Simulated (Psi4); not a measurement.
**GeSe (Germanium monoselenide) at HF/3-21G**

Aim: the energy change on altering one bond length of GeSe (Germanium monoselenide) at HF/3-21G, from 2 runs. 

Program for the calculation: Psi4 1.11.

1 further run of the same task is left out (it didn't finish).

## (1) The structure to begin with

GeSe has 2 atoms, charge 0, and is taken as a singlet. SMILES: `[Ge-]#[Se+]`. The bond length is the measured one.

Bond lengths: Ge1–Se2 2.135 Å.

## (2) A single-point energy at HF/3-21G

Input file gese.dat:

```
memory 1600 MB

molecule m {
  0 1
  Ge     0.000000     0.000000     0.000000
  Se     0.000000     0.000000     2.134629
  symmetry c1
  no_reorient
  no_com
}

set {
  basis 3-21G
  reference rhf
  puream true
  e_convergence 1e-09
  d_convergence 1e-08
  scf_type pk
}

E, wfn = energy("hf", return_wfn=True)
oeprop(wfn, "DIPOLE", "LOWDIN_CHARGES", "MULLIKEN_CHARGES", title="HF")
```

Run with:

```bash
$ psi4 gese.dat gese.out -n 1
```

gese.out:

```text
[...]
  Running in c1 symmetry.
[...]
  Nuclear repulsion =  269.716566770600423
[...]
  Multiplicity = 1
[...]
  Nalpha       = 33
  Nbeta        = 33
[...]
    Number of basis functions: 44
[...]
   @RHF iter   1: -4453.54622041562197   -6.91736e+00   1.70206e-02 ADIIS/DIIS
[...]
   @RHF iter  10: -4453.83831283695690   -2.72848e-12   1.69455e-09 DIIS
[...]
    Orbital Energies [Eh]
    ---------------------
    Doubly Occupied:
       1A   -457.925957     2A   -402.708663     3A    -60.344217
       4A    -53.846987     5A    -53.846469     6A    -53.846469
       7A    -51.937025     8A    -45.947015     9A    -45.947015
      10A    -45.946582    11A     -8.838618    12A     -7.172970
      13A     -6.544568    14A     -6.540316    15A     -6.540316
      16A     -5.124318    17A     -5.124318    18A     -5.122558
      19A     -2.513931    20A     -2.512077    21A     -2.512077
      22A     -2.509071    23A     -2.509071    24A     -1.573949
      25A     -1.573949    26A     -1.570385    27A     -1.570027
      28A     -1.570027    29A     -0.902200    30A     -0.569209
      31A     -0.356550    32A     -0.354825    33A     -0.354825
[...]
  @RHF Final Energy: -4453.83831283695690
   => Energetics <=
    Nuclear Repulsion Energy =            269.7165667706004228
    One-Electron Energy =               -6754.5966499606201978
    Two-Electron Energy =                2031.0417703530633844
    Total Energy =                      -4453.8383128369569022
[...]
 Multipole Moments:
 ------------------------------------------------------------------------------------
     Multipole            Electronic (a.u.)      Nuclear  (a.u.)        Total (a.u.)
 ------------------------------------------------------------------------------------
 L = 1.  Multiply by 2.5417464519 to convert [e a0] to [Debye]
 Dipole X            :          0.0000000            0.0000000            0.0000000
 Dipole Y            :          0.0000000            0.0000000            0.0000000
 Dipole Z            :       -138.2140459          137.1513824           -1.0626634
 Magnitude           :                                                    1.0626634
[...]
  Mulliken Charges: (a.u.)
   Center  Symbol    Alpha    Beta     Spin     Total
       1    GE    15.77418 15.77418  0.00000  0.45163
       2    SE    17.22582 17.22582  0.00000 -0.45163
   Total alpha = 33.00000, Total beta = 33.00000, Total charge =  0.00000
  Lowdin Charges: (a.u.)
   Center  Symbol    Alpha    Beta     Spin     Total
       1    GE    15.88894 15.88894  0.00000  0.22212
       2    SE    17.11106 17.11106  0.00000 -0.22212
  Total alpha = 33.00000, Total beta = 33.00000, Total charge = -0.00000
[...]
```

Wall time 1.8 s (1 thread of AMD EPYC 7R43 (Zen 3), shared host); peak memory 0.2 GiB.

## (3) The distorted shape

Input file gese.xyz:

```xyz
2
GeSe
Ge     0.000000     0.000000    -0.320171
Se     0.000000     0.000000     2.134629
```

Input file job.py:

```python
import psi4

psi4.set_memory('1600 MB')
psi4.set_num_threads(1)
psi4.core.set_output_file('output.dat', False)

with open('gese.xyz') as f:
    atoms = ''.join(f.readlines()[2:])
m = psi4.geometry('0 1\n' + atoms + 'symmetry c1')

psi4.set_options({
    'puream': True,
    'e_convergence': 1e-09,
    'd_convergence': 1e-08,
    'scf_type': 'pk',
})

E, wfn = psi4.energy('scf/3-21G', molecule=m, return_wfn=True)
psi4.oeprop(wfn, 'DIPOLE', 'WIBERG_LOWDIN_INDICES', 'MULLIKEN_CHARGES')
print(f'scf/3-21G energy: {E:.10f} Eh')
for k, v in sorted(psi4.core.scalar_variables().items()):
    print(f'{k:45s} {v:18.10f}')
```

Run with:

```bash
$ python job.py
```

output.dat:

```text
[...]
  Running in c1 symmetry.
[...]
  Nuclear repulsion =  234.538375920221654
[...]
  Multiplicity = 1
[...]
  Nalpha       = 33
  Nbeta        = 33
[...]
    Number of basis functions: 44
[...]
   @RHF iter   1: -4453.52080023362942   -7.36821e+00   1.74955e-02 ADIIS/DIIS
[...]
   @RHF iter  10: -4453.81773075412275   -3.63798e-12   3.02392e-09 DIIS
[...]
    Orbital Energies [Eh]
    ---------------------
    Doubly Occupied:
       1A   -457.919679     2A   -402.735515     3A    -60.334750
       4A    -53.837996     5A    -53.837305     6A    -53.837305
       7A    -51.961311     8A    -45.971508     9A    -45.971508
      10A    -45.970928    11A     -8.824579    12A     -7.194024
      13A     -6.530245    14A     -6.525977    15A     -6.525977
      16A     -5.145853    17A     -5.145853    18A     -5.141206
      19A     -2.500213    20A     -2.498528    21A     -2.498528
      22A     -2.494282    23A     -2.494282    24A     -1.596028
      25A     -1.596028    26A     -1.590058    27A     -1.590058
      28A     -1.588388    29A     -0.838703    30A     -0.584521
      31A     -0.345537    32A     -0.319225    33A     -0.319225
[...]
  @RHF Final Energy: -4453.81773075412275
   => Energetics <=
    Nuclear Repulsion Energy =            234.5383759202216538
    One-Electron Energy =               -6684.1819767610504641
    Two-Electron Energy =                1995.8258700867065727
    Total Energy =                      -4453.8177307541227492
[...]
 Multipole Moments:
 ------------------------------------------------------------------------------------
     Multipole            Electronic (a.u.)      Nuclear  (a.u.)        Total (a.u.)
 ------------------------------------------------------------------------------------
 L = 1.  Multiply by 2.5417464519 to convert [e a0] to [Debye]
 Dipole X            :         -0.0000000            0.0000000           -0.0000000
 Dipole Y            :          0.0000000            0.0000000            0.0000000
 Dipole Z            :         -0.3046719           -1.3270592           -1.6317310
 Magnitude           :                                                    1.6317310
[...]
  Mulliken Charges: (a.u.)
   Center  Symbol    Alpha    Beta     Spin     Total
       1    GE    15.76307 15.76307  0.00000  0.47386
       2    SE    17.23693 17.23693  0.00000 -0.47386
   Total alpha = 33.00000, Total beta = 33.00000, Total charge = -0.00000
  Wiberg Bond Indices using Orthogonal Lowdin Orbitals:
[...]
```

On the terminal:

```text
scf/3-21G energy: -4453.8177307541 Eh
CURRENT ENERGY                                  -4453.8177307541
CURRENT REFERENCE ENERGY                        -4453.8177307541
DD SOLVATION ENERGY                                 0.0000000000
HF KINETIC ENERGY                                4456.7583370767
HF POTENTIAL ENERGY                             -8910.5760678308
HF TOTAL ENERGY                                 -4453.8177307541
HF VIRIAL RATIO                                     1.9993401917
NUCLEAR REPULSION ENERGY                          234.5383759202
ONE-ELECTRON ENERGY                             -6684.1819767611
PCM POLARIZATION ENERGY                             0.0000000000
PE ENERGY                                           0.0000000000
SCF ITERATION ENERGY                            -4453.8177307541
SCF ITERATIONS                                     10.0000000000
SCF TOTAL ENERGY                                -4453.8177307541
TWO-ELECTRON ENERGY                              1995.8258700867
```

It took 1.8 s on 1 thread of AMD EPYC 7R43 (Zen 3), shared host; peak memory 0.19 GiB.

## (4) Results

At HF/3-21G:

| quantity | value |
| --- | --- |
| first shape: total energy | -4453.83831 Eh |
| first shape: dipole moment | 2.70 D |
| first shape: HOMO energy | -9.66 eV |
| first shape: LUMO energy | 0.36 eV |
| first shape: HOMO–LUMO gap | 10.02 eV |
| distorted shape: total energy | -4453.81773 Eh |
| distorted shape: dipole moment | 4.15 D |
| distorted shape: HOMO energy | -8.69 eV |
| distorted shape: LUMO energy | -0.36 eV |
| distorted shape: HOMO–LUMO gap | 8.33 eV |
| energy change with the Ge1–Se2 bond stretched from 2.135 to 2.455 Å | 0.560 eV |

In words: With the Ge1–Se2 bond stretched from 2.135 to 2.455 Å the energy rises by 0.56 eV (12.9 kcal/mol). The first shape isn't relaxed at this level, so the change isn't measured from a minimum.
